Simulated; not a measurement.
# Si2Sn: a trial structure relaxed, part 2 of 3

Where does this trial cell of Si2Sn go when cell and atoms are let free, and does the end survive a random kick?

DFT PBE, scalar-relativistic, plane waves, PAW.

### Step 4. Final relaxation

The end of the coarse run is made exact in the group found at a tolerance of 0.06 Å and reduced to its primitive cell.

input.yaml

```yaml
crystal:
  lattice:
    - [2.057026892, 1.1876250298, 5.1085425398]
    - [-2.057026892, 1.1876250298, 5.1085425398]
    - [0.0, -2.3752500596, 5.1085425398]
  atoms:
    - { symbol: Si, position: [0.4245563131, 0.4245563131, 0.4245563131] }
    - { symbol: Si, position: [0.5754436869, 0.5754436869, 0.5754436869] }
    - { symbol: Sn, position: [0.0, 0.0, 0.0] }
basis:
  ecutwfc: 420
kpoints:
  mp_grid: { grid: [12, 12, 12] }
hamiltonian:
  xc: pbe
scf:
  occupations: { method: gaussian, width: 0.1 }
output:
  forces: true
  stress: true
  eigenvalues: true
  write_density: true
  write_potential: true
  elf: true
  volumetric_format: npy
relax:
  adjacent_minimum: "off"
  f_tol: 0.01
  max_steps: 80
  cell: { stress_tol: 0.05 }
```

Run with:

```sh
$ dft run input.yaml --threads 1 --pin off --max-ram 2560MiB --backend cpu --events-out ev --progress --plain --runs-dir out
```

What it wrote:

```text
Warning: RAYON_NUM_THREADS=1 ignored (pool sized by the plan → 1); use --threads N
Engine: dft, aarch64-unknown-linux-gnu
Pseudopotentials: kind: paw
Pseudopotential: Si, paw, valence charge 4, recommended cutoff 420 eV (normal), Si.paw
Pseudopotential: Sn, paw, valence charge 14, recommended cutoff 420 eV (normal), Sn.paw
Functional definition: PBE
  parameter kappa = 0.804
  parameter beta = 0.06672455060314922
  exchange = pbe_x(kappa = kappa, mu = beta*pi^2/3)
  correlation = pbe_c(beta = beta)
Crystal: 3 atoms, lattice volume = 74.880 Å³
Basis set: ecut = 420 eV, 1457 PW (Γ), exchange–correlation on 80×80×80 points (8 copies of the dense FFT grid, shifted against one another)
Bands: 15, of which v1, the nominal top of the filled ones, is band 11 counted from 1 (10 counted from 0)
Symmetry: 12 space group operations
Space group: R-3m (ITA 166), of the structure as read, at distance tolerance 4.2e-5 Å
k-points: 189 of 1728
Non-local potential: Si, projectors of the file, l = 0: 2, l = 1: 2, l = 2: 2
Non-local potential: Sn, projectors of the file, l = 0: 2, l = 1: 2, l = 2: 2, l = 3: 2
PAW form: soft (Blöchl's): semilocal exchange-correlation on the pseudo side does not see the compensation charge
PAW one-centre angular grid: Si, 110 points (default); XC on 64 Gauss nodes
PAW one-centre angular grid: Sn, 590 points (default); XC on 64 Gauss nodes
Initial density: superposition of atomic densities (neutral atoms: chi_scale 0, normalization atom), corrected by the library's trained network
Initial wavefunctions: pseudopotential atomic-orbital guess
Functional: x = pbe(κ = 0.804, μ = 0.2195149727645171), c = pbe(β = 0.06672455060314922)
SCF iter   1: F=—  HF=-7294.118177 eV  |F-HF|=—  |Δ(HF+E_count)|=         —  Δρ=1.31e-3  dr2=2.38e-3  ethr=1.77e-3  ⟨swp⟩=6.2  Hψ=17903  notcnv=0
preconditioner: auto → Kerker (q_TF=auto, 2.225 Å⁻¹)  [metal: Δε(μ)=0.001 eV  Ē_g=7.403 eV  σ=0.100 eV  W_gap=0.01  n_scr=14 (ndim 8)  ℏωp=14.9 eV  f_vac=0.000  D(μ)=2.00/eV (n_scr^D=14)]
SCF iter   2: F=—  HF=-7294.117764 eV  |F-HF|=—  |Δ(HF+E_count)|=   4.13e-4  Δρ=8.45e-4  dr2=9.38e-4  ethr=1.08e-5  ⟨swp⟩=2.6  Hψ=6393  notcnv=0
SCF iter   3: F=—  HF=-7294.117845 eV  |F-HF|=—  |Δ(HF+E_count)|=   8.13e-5  Δρ=3.46e-4  dr2=1.22e-4  ethr=4.26e-6  ⟨swp⟩=3.0  Hψ=4956  notcnv=0
SCF iter   4: F=—  HF=-7294.117814 eV  |F-HF|=—  |Δ(HF+E_count)|=   3.08e-5  Δρ=1.79e-4  dr2=1.91e-5  ethr=5.57e-7  ⟨swp⟩=3.0  Hψ=4987  notcnv=0
SCF iter   5: F=—  HF=-7294.117815 eV  |F-HF|=—  |Δ(HF+E_count)|=   7.27e-7  Δρ=6.48e-5  dr2=3.02e-6  ethr=8.70e-8  ⟨swp⟩=2.0  Hψ=4823  notcnv=0
SCF iter   6: F=—  HF=-7294.117814 eV  |F-HF|=—  |Δ(HF+E_count)|=   5.30e-7  Δρ=3.46e-5  dr2=7.13e-7  ethr=1.37e-8  ⟨swp⟩=2.2  Hψ=4905  notcnv=0
SCF iter   7: F=-7294.117814 eV  HF=-7294.117814 eV  |F-HF|=4.27e-8  |Δ(HF+E_count)|=   2.45e-7  Δρ=9.31e-6  dr2=5.12e-8  ethr=4.55e-10  ⟨swp⟩=7.4  Hψ=19175  notcnv=0
SCF 1 converged in 7 iterations: F = -7294.117814 eV  dr2 = 5.12e-8
relax step   1: F+E_penalty+E_count = -7294.11781394 eV  Δ(F+E_penalty+E_count) = +0.000e0 eV  max|allowed force component| = 6.196e-2 eV/Å  Δτ_max = 0.0000 Å  P = +0.024 GPa  Ω = 74.880 Å³  (7 SCF iters, dr2 threshold 1.00e-7 eV, accepted)
Crystal: 3 atoms, lattice volume = 74.707 Å³
Basis set: ecut = 420 eV, 1469 PW (Γ), exchange–correlation on 80×80×80 points (8 copies of the dense FFT grid, shifted against one another)
Initial density: handed on by an earlier stage of this run
Initial wavefunctions: those handed on with the density
iter 1 solved again at ethr=3.18e-7 eV; its pass at ethr=3.10e-3 eV (dr2=6.99e-5 eV) is discarded
SCF iter   1: F=—  HF=-7294.118695 eV  |F-HF|=—  |Δ(HF+E_count)|=         —  Δρ=3.09e-4  dr2=9.33e-5  ethr=3.18e-7  ⟨swp⟩=3.7  Hψ=20940  notcnv=0
preconditioner: auto → Kerker (q_TF=auto, 2.225 Å⁻¹)  [metal: Δε(μ)=0.007 eV  Ē_g=7.404 eV  σ=0.100 eV  W_gap=0.04  n_scr=14 (ndim 8)  ℏωp=14.9 eV  f_vac=0.000  D(μ)=2.07/eV (n_scr^D=14)]
SCF iter   2: F=—  HF=-7294.118684 eV  |F-HF|=—  |Δ(HF+E_count)|=   1.09e-5  Δρ=1.91e-4  dr2=3.58e-5  ethr=3.18e-7  ⟨swp⟩=1.0  Hψ=2835  notcnv=0
SCF iter   3: F=—  HF=-7294.118679 eV  |F-HF|=—  |Δ(HF+E_count)|=   5.09e-6  Δρ=2.64e-5  dr2=6.85e-7  ethr=1.63e-7  ⟨swp⟩=2.0  Hψ=3813  notcnv=0
SCF iter   4: F=-7294.118679 eV  HF=-7294.118679 eV  |F-HF|=1.29e-8  |Δ(HF+E_count)|=   2.27e-7  Δρ=8.28e-6  dr2=9.66e-8  ethr=1.36e-9  ⟨swp⟩=11.1  Hψ=22886  notcnv=0
SCF 2 converged in 4 iterations: F = -7294.118679 eV  dr2 = 9.66e-8
relax step   2: F+E_penalty+E_count = -7294.11867874 eV  Δ(F+E_penalty+E_count) = -8.648e-4 eV  max|allowed force component| = 2.627e-2 eV/Å  Δτ_max = 0.0023 Å  P = +0.044 GPa  Ω = 74.707 Å³  energy of the carried Pulay correction = +2.882e-5 eV  (4 SCF iters, dr2 threshold 3.00e-7 eV, accepted)
Crystal: 3 atoms, lattice volume = 74.645 Å³
Basis set: ecut = 420 eV, 1475 PW (Γ), exchange–correlation on 80×80×80 points (8 copies of the dense FFT grid, shifted against one another)
iter 1 solved again at ethr=6.33e-7 eV; its pass at ethr=3.10e-3 eV (dr2=1.39e-4 eV) is discarded
SCF iter   1: F=—  HF=-7294.119083 eV  |F-HF|=—  |Δ(HF+E_count)|=         —  Δρ=4.33e-4  dr2=1.56e-4  ethr=6.33e-7  ⟨swp⟩=3.5  Hψ=21088  notcnv=0
preconditioner: auto → Kerker (q_TF=auto, 2.226 Å⁻¹)  [metal: Δε(μ)=0.006 eV  Ē_g=7.400 eV  σ=0.100 eV  W_gap=0.03  n_scr=14 (ndim 8)  ℏωp=14.9 eV  f_vac=0.000  D(μ)=2.09/eV (n_scr^D=14)]
SCF iter   2: F=—  HF=-7294.119071 eV  |F-HF|=—  |Δ(HF+E_count)|=   1.23e-5  Δρ=2.75e-4  dr2=6.55e-5  ethr=6.33e-7  ⟨swp⟩=1.0  Hψ=2835  notcnv=0
SCF iter   3: F=—  HF=-7294.119064 eV  |F-HF|=—  |Δ(HF+E_count)|=   6.21e-6  Δρ=4.11e-5  dr2=1.97e-6  ethr=2.98e-7  ⟨swp⟩=2.0  Hψ=3868  notcnv=0
SCF iter   4: F=—  HF=-7294.119065 eV  |F-HF|=—  |Δ(HF+E_count)|=   7.78e-7  Δρ=1.20e-5  dr2=1.79e-7  ethr=8.96e-9  ⟨swp⟩=2.0  Hψ=3770  notcnv=0
SCF iter   5: F=-7294.119065 eV  HF=-7294.119065 eV  |F-HF|=1.38e-8  |Δ(HF+E_count)|=   3.54e-8  Δρ=4.21e-6  dr2=1.84e-8  ethr=8.10e-10  ⟨swp⟩=9.8  Hψ=20671  notcnv=0
SCF 3 converged in 5 iterations: F = -7294.119065 eV  dr2 = 1.84e-8
relax step   3: F+E_penalty+E_count = -7294.11906523 eV  Δ(F+E_penalty+E_count) = -3.865e-4 eV  max|allowed force component| = 7.761e-3 eV/Å  Δτ_max = 0.0049 Å  P = -0.066 GPa  Ω = 74.645 Å³  energy of the carried Pulay correction = +3.923e-5 eV  (5 SCF iters, dr2 threshold 1.78e-7 eV, accepted)
Crystal: 3 atoms, lattice volume = 74.490 Å³
iter 1 solved again at ethr=2.37e-8 eV; its pass at ethr=3.10e-3 eV (dr2=5.22e-6 eV) is discarded
SCF iter   1: F=—  HF=-7294.119105 eV  |F-HF|=—  |Δ(HF+E_count)|=         —  Δρ=7.83e-5  dr2=6.08e-6  ethr=2.37e-8  ⟨swp⟩=3.5  Hψ=20534  notcnv=0
preconditioner: auto → Kerker (q_TF=auto, 2.226 Å⁻¹)  [metal: Δε(μ)=0.005 eV  Ē_g=7.408 eV  σ=0.100 eV  W_gap=0.03  n_scr=14 (ndim 8)  ℏωp=14.9 eV  f_vac=0.000  D(μ)=2.09/eV (n_scr^D=14)]
SCF iter   2: F=—  HF=-7294.119108 eV  |F-HF|=—  |Δ(HF+E_count)|=   2.05e-6  Δρ=4.87e-5  dr2=2.62e-6  ethr=2.37e-8  ⟨swp⟩=1.0  Hψ=2835  notcnv=0
SCF iter   3: F=—  HF=-7294.119107 eV  |F-HF|=—  |Δ(HF+E_count)|=   3.19e-7  Δρ=7.19e-6  dr2=7.37e-8  ethr=1.19e-8  ⟨swp⟩=2.0  Hψ=3497  notcnv=0
SCF iter   4: F=—  HF=-7294.119107 eV  |F-HF|=—  |Δ(HF+E_count)|=   2.14e-8  Δρ=3.02e-6  dr2=1.70e-8  ethr=5.92e-11  ⟨swp⟩=9.0  Hψ=18512  notcnv=0
SCF iter   5: F=-7294.119107 eV  HF=-7294.119107 eV  |F-HF|=4.27e-10  |Δ(HF+E_count)|=   4.91e-9  Δρ=9.64e-7  dr2=1.11e-9  ethr=5.92e-11  ⟨swp⟩=8.2  Hψ=16745  notcnv=0
SCF 4 converged in 5 iterations: F = -7294.119107 eV  dr2 = 1.11e-9
relax step   4: F+E_penalty+E_count = -7294.11910721 eV  Δ(F+E_penalty+E_count) = -4.198e-5 eV  max|allowed force component| = 6.799e-3 eV/Å  Δτ_max = 0.0003 Å  P = +0.034 GPa  Ω = 74.490 Å³  energy of the carried Pulay correction = +6.504e-5 eV  (5 SCF iters, dr2 threshold 1.30e-8 eV, accepted)
Initial wavefunctions: pseudopotential atomic-orbital guess (no wavefunctions were taken with the density)
iter 1 solved again at ethr=5.25e-7 eV; its pass at ethr=3.10e-3 eV (dr2=1.15e-4 eV) is discarded
SCF iter   1: F=—  HF=-7294.119053 eV  |F-HF|=—  |Δ(HF+E_count)|=         —  Δρ=1.13e-5  dr2=1.40e-8  ethr=5.25e-7  ⟨swp⟩=3.3  Hψ=25388  notcnv=0
eigensolver tolerance schedule: the retry pair's looser diagonalisation over-reported the residual by 8224.58 of it (diagonalisation noise at an unbounded share of the residual, at the tolerance the schedule requests for it); recorded, not acted on — ethr = c·dr2/N_el stays at c = 1.0e-1
preconditioner: auto → Kerker (q_TF=auto, 2.226 Å⁻¹)  [metal: Δε(μ)=0.004 eV  Ē_g=7.408 eV  σ=0.100 eV  W_gap=0.02  n_scr=14 (ndim 8)  ℏωp=14.9 eV  f_vac=0.000  D(μ)=2.09/eV (n_scr^D=14)]
SCF iter   2: F=—  HF=-7294.119055 eV  |F-HF|=—  |Δ(HF+E_count)|=   2.41e-6  Δρ=6.18e-6  dr2=4.61e-9  ethr=6.38e-11  ⟨swp⟩=3.4  Hψ=6628  notcnv=0
SCF iter   3: F=—  HF=-7294.119055 eV  |F-HF|=—  |Δ(HF+E_count)|=   3.43e-8  Δρ=1.92e-6  dr2=6.33e-10  ethr=2.09e-11  ⟨swp⟩=3.0  Hψ=4964  notcnv=0
SCF iter   4: F=—  HF=-7294.119055 eV  |F-HF|=—  |Δ(HF+E_count)|=   3.59e-9  Δρ=1.98e-7  dr2=6.27e-11  ethr=2.88e-12  ⟨swp⟩=2.4  Hψ=4578  notcnv=0
SCF iter   5: F=-7294.119055 eV  HF=-7294.119055 eV  |F-HF|=3.64e-12  |Δ(HF+E_count)|=  3.27e-11  Δρ=1.29e-7  dr2=2.30e-11  ethr=1.00e-12  ⟨swp⟩=6.2  Hψ=13140  notcnv=0
SCF 5 converged in 5 iterations: F = -7294.119055 eV  dr2 = 2.30e-11
relax step   5: F+E_penalty+E_count = -7294.11905508 eV  Δ(F+E_penalty+E_count) = +5.213e-5 eV  max|allowed force component| = 6.913e-3 eV/Å  Δτ_max = 0.0000 Å  P = +0.034 GPa  Ω = 74.490 Å³  stress off target by 3.77e-2 GPa  SCF on the basis re-selected at this cell (its energy is not comparable with the rows above)  (5 SCF iters)
basis re-selected at this cell: Δ(F+E_penalty+E_count) = +5.213e-5 eV, ΔP = -0.000 GPa vs the last step (what re-selecting the basis moved, of the pressure what is left beyond the Pulay correction that the steps carried, after the strain that the cell walked since its last selection, with what the two solves' SCF thresholds leave and, on support functions, any second-order correction that the steps lacked; it is no measure of the basis error at this ecutwfc). This SCF's stress stands 3.77e-2 GPa from its target on what of the cell is left free (relax.cell.stress_tol is 5.00e-2 GPa) and its largest allowed force component is 6.91e-3 eV/Å (relax.f_tol is 1.00e-2 eV/Å): within both
SCF converged after 5 iterations
Free energy (F): -7294.119055 eV
Harris-Foulkes:  -7294.119055 eV  (|F-HF|=3.64e-12)
Internal energy: -7294.108627 eV  (E = F + TS)
E sigma→0 (E₀):  -7294.113841 eV
Entropy (-TS):   -0.010428 eV (-3.476 meV/atom)
Fermi energy:    6.791180 eV
--- Per-component energies (eV) ---
  E_band       = -118.097952
  E_kinetic    = 263.464098
  E_local      = -1357.397560  (includes V_loc(G=0)·N_el)
  E_nonlocal   = 20.616407
  E_hartree    = 752.624754
  E_xc         = -490.395469
  E_vxc        = -186.329748  (∫ρ·V_xc dr)
  E_paw        = -5163.663553  (= ΣΔE_a)
  E_vpaw       = -363.700600  (= ΣTr[D̂ρ^β])
  E_aug_tail   = 0.000014  (compensation charges beyond the density's cutoff)
  E_ewald      = -1319.357318
  E_smearing   = -0.010428  (= −TS)
  E_closure    = -0.000000  (closes the sum)
  Σ components = -7294.119055   (vs F -7294.119055, Δ=0.00e0)
--- Forces (eV/Å), atoms counted from 1 ---
  atom   1  Si    -0.00000000    -0.00000000     0.00691288
  atom   2  Si    -0.00000000     0.00000000    -0.00691288
  atom   3  Sn     0.00000000     0.00000000    -0.00000000
  max |Σ_I F_I| component: 5.55e-17 eV/Å
--- Stress (GPa, compression-positive) ---
        0.037734       0.000000      -0.000000
        0.000000       0.037734      -0.000000
       -0.000000       0.000000       0.026887
  P = ⅓ Tr σ = 0.0341 GPa (0.341 kbar)
--- Band table (eV; the first three rows and the last of 189) ---
  k-point 0: bands = ["-14.4549", "-14.4549", "-14.4116", "-14.4041", "-14.4041", "-4.4148", "0.7743", "1.1401", "6.4366", "6.4366", "8.6175", "8.6175", "9.0332", "10.1234", "10.1234"]
  k-point 1: bands = ["-14.4559", "-14.4537", "-14.4105", "-14.4046", "-14.4036", "-4.3362", "0.6821", "1.3061", "5.8137", "6.3196", "8.0572", "8.3550", "9.1802", "10.1237", "10.5214"]
  k-point 2: bands = ["-14.4586", "-14.4507", "-14.4085", "-14.4049", "-14.4021", "-4.1014", "0.5346", "1.6376", "4.6875", "6.0358", "7.2111", "7.8952", "8.6719", "10.6366", "11.3780"]
  k-point 188: bands = ["-14.4550", "-14.4550", "-14.4110", "-14.4039", "-14.4039", "-3.6420", "-2.3036", "5.9027", "7.0757", "7.0757", "7.1491", "7.1491", "7.5597", "9.2239", "10.4795"]
--- Relaxed structure (4 steps of the walk, 4 accepted, 1 SCFs on fresh bases) ---
  F+E_penalty+E_count = -7294.11905508 eV   max|allowed force component| = 6.913e-3 eV/Å   (the final SCF, on the basis selected at the relaxed cell)
  cell:  # Å, volume = 74.4903 Å³
    - [2.0410538886808776, 1.1784030120604372, 5.161787100478013]
    - [-2.0410538886808776, 1.1784030120604372, 5.161787100478013]
    - [4.487622265174402e-34, -2.356806024120874, 5.161787100478013]
  atoms:
    - { symbol: Si, position: [0.4250091861183993, 0.4250091861183993, 0.4250091861183993] }
    - { symbol: Si, position: [0.5749908138816007, 0.5749908138816007, 0.5749908138816007] }
    - { symbol: Sn, position: [-1.8865170582866386e-20, -1.8865170582866522e-20, -1.886517058286598e-20] }
```

It took 74 s on 1 thread of Arm Neoverse V1, shared host; peak memory 0.52 GiB.

Step by step:

| step | E - E(step 1) (eV/cell) | largest force component (eV/Å) | pressure (GPa) | volume (Å³) |
| --- | --- | --- | --- | --- |
| 1 | 0.0000 | 0.0620 | 0.02 | 74.88 |
| 2 | -0.0009 | 0.0263 | 0.04 | 74.71 |
| 3 | -0.0013 | 0.0078 | -0.07 | 74.64 |
| 4 | -0.0013 | 0.0068 | 0.03 | 74.49 |
| 5 | -0.0012 | 0.0069 | 0.03 | 74.49 |

Step 1 is the start. Step 5 repeats the geometry before it on a plane-wave basis chosen anew for that cell, so its energy need not be comparable with the rows above.

Lengths and angles in the start's conventional setting:

|  | before | after | change |
| --- | --- | --- | --- |
| a (Å) | 4.114 | 4.082 | -0.8 % |
| b (Å) | 4.114 | 4.082 | -0.8 % |
| c (Å) | 15.326 | 15.485 | +1.0 % |
| volume (Å³/atom) | 24.96 | 24.83 | -0.5 % |
| shortest distance (Å) | 2.312 | 2.323 | +0.4 % |
| space group (0.01 Å) | R-3m | R-3m | same |

Forces and stress were held to the start's 12 operations: a distortion of lower symmetry was not tested.

Axes a, b and c in the maps are those of this run's conventional cell (a, b, c = 4.082, 4.082, 15.485 Å).

Density in a lattice plane of the grid's cell (edges 4.08 and 15.49 Å, at 0.000 of the third edge), which holds Si and Sn.

Ten even steps from ' ' (0.02 e/Å³) to '@' (16.70 e/Å³):
```
            
            
            
            
            
            
            
            
            
            
            
            
            
            
            
            
            
            
            
@@..      ..
```
Columns run along the first of these edges and rows up along the second, over one cell in 6 and 20 even steps from the bottom left corner. Atoms in the plane (fractional): Si at (0.00, 0.43), Si at (0.00, 0.57), Sn at (0.00, 0.00).

ELF in the same plane.

Ten even steps from '0' (0.00) to '9' (0.92):
```
235553
335653
003430
003530
016861
014541
653335
486368
464146
983038
464146
486368
653335
014541
016861
003530
003430
335653
235553
023132
```
Columns run along the first of these edges and rows up along the second, over one cell in 6 and 20 even steps from the bottom left corner. Atoms in the plane (fractional): Si at (0.00, 0.43), Si at (0.00, 0.57), Sn at (0.00, 0.00).

Both are smooth fields of the valence electrons: close to the nuclei they are not physical.

Outside the cores ELF peaks at 0.92 on the Si–Si line, 1.2 Å from Si; 0.88 on the Si–Sn line, 1.0 Å from Si.

### Step 5. Changing settings: xc rpbe, mixing.algorithm broyden, mixing.beta 0.5

Changes to input.yaml since step 4:

```diff
@@ -14,13 +14,10 @@
 hamiltonian:
-  xc: pbe
+  xc: rpbe
 scf:
   occupations: { method: gaussian, width: 0.1 }
+  mixing: { algorithm: broyden, beta: 0.5 }
 output:
   forces: true
+  eigenvalues: true
   stress: true
-  eigenvalues: true
-  write_density: true
-  write_potential: true
-  elf: true
-  volumetric_format: npy
 relax:
```

Run with:

```sh
$ dft run input.yaml --threads 1 --pin off --max-ram 2560MiB --backend cpu --events-out ev --progress --plain --runs-dir out
```

What it wrote (excerpt; [...] marks lines left out):

```text
Warning: RAYON_NUM_THREADS=1 ignored (pool sized by the plan → 1); use --threads N
[...]
[... 3 set-up lines as earlier in the session ...]
Functional definition: RPBE
[...]
Crystal: 3 atoms, lattice volume = 74.880 Å³
[...]
  cell:  # Å, volume = 76.6853 Å³
    - [2.0744456338064707, 1.1976817450974098, 5.144197532946323]
    - [-2.0744456338064707, 1.1976817450974098, 5.144197532946323]
    - [1.1671273707896053e-33, -2.395363490194819, 5.144197532946323]
  atoms:
    - { symbol: Si, position: [0.4243704155614815, 0.4243704155614815, 0.4243704155614814] }
    - { symbol: Si, position: [0.5756295844385186, 0.5756295844385186, 0.5756295844385187] }
    - { symbol: Sn, position: [-1.1319102349719766e-19, -1.1319102349719754e-19, -1.1319102349719758e-19] }
```

It took 71 s on 1 thread of Arm Neoverse V1, shared host; peak memory 0.51 GiB.

| run | ending | energy change | pressure (GPa) | gap (eV) | force (eV/Å) | cycles | time |
| --- | --- | --- | --- | --- | --- | --- | --- |
| step 4 | converged | - | 0.0 | 0.00 | 0.01 | - | 74 s |
| variant | converged | not comparable | 0.0 | 0.00 | 0.00 | - | 71 s |

A change of functional puts the total energy on another scale; the final volume goes from 74.49 to 76.69 Å³.

### Step 6. Kick test: the unmoved cell on a coarse mesh

input.yaml

```yaml
crystal:
  lattice:
    - [-2.0410538887, -3.5352090362, 0.0]
    - [2.0410538887, 1.1784030121, 5.1617871005]
    - [-6.123161666, 3.5352090362, 0.0]
  atoms:
    - { symbol: Si, position: [0.6375137792, 0.2750275584, 0.2125045931] }
    - { symbol: Si, position: [0.1375137792, 0.2750275584, 0.7125045931] }
    - { symbol: Si, position: [0.8624862208, 0.7249724416, 0.2874954069] }
    - { symbol: Si, position: [0.3624862208, 0.7249724416, 0.7874954069] }
    - { symbol: Sn, position: [0.5, 1.0, 0.5] }
    - { symbol: Sn, position: [0.0, 0.0, 0.0] }
basis:
  ecutwfc: 420
kpoints:
  mp_grid: { grid: [6, 6, 4] }
hamiltonian:
  xc: pbe
scf:
  occupations: { method: gaussian, width: 0.2 }
  lower_state_search: "off"
output:
  forces: true
  stress: true
  eigenvalues: true
```

Run with:

```sh
$ dft run input.yaml --threads 1 --pin off --max-ram 2560MiB --backend cpu --events-out ev --progress --plain --runs-dir out
```

What it wrote (excerpt; [...] marks lines left out):

```text
[...]
SCF converged after 7 iterations
Free energy (F): -14588.287486 eV
[...]
E sigma→0 (E₀):  -14588.252568 eV
Entropy (-TS):   -0.069837 eV (-11.639 meV/atom)
Fermi energy:    6.792531 eV
[...]
--- Forces (eV/Å), atoms counted from 1 ---
  atom   1  Si     0.00066770    -0.00038550     0.04951571
  atom   2  Si     0.00066770    -0.00038550     0.04951571
  atom   3  Si    -0.00066770     0.00038550    -0.04951571
  atom   4  Si    -0.00066770     0.00038550    -0.04951571
  atom   5  Sn     0.00000000     0.00000000    -0.00000000
  atom   6  Sn     0.00000000     0.00000000     0.00000000
[...]
--- Stress (GPa, compression-positive) ---
        0.055460       0.221520       0.038454
        0.221520       0.311249      -0.022201
        0.038454      -0.022201      -0.298073
  P = ⅓ Tr σ = 0.0229 GPa (0.229 kbar)
--- Band table (eV; the first three rows and the last of 47) ---
[... band rows left out ...]
[...]
```

It took 13 s on 1 thread of Arm Neoverse V1, shared host; peak memory 0.45 GiB.

The cell holds 6 atoms, 2 times the relaxed one.

(Continued in part 3 of 3.)
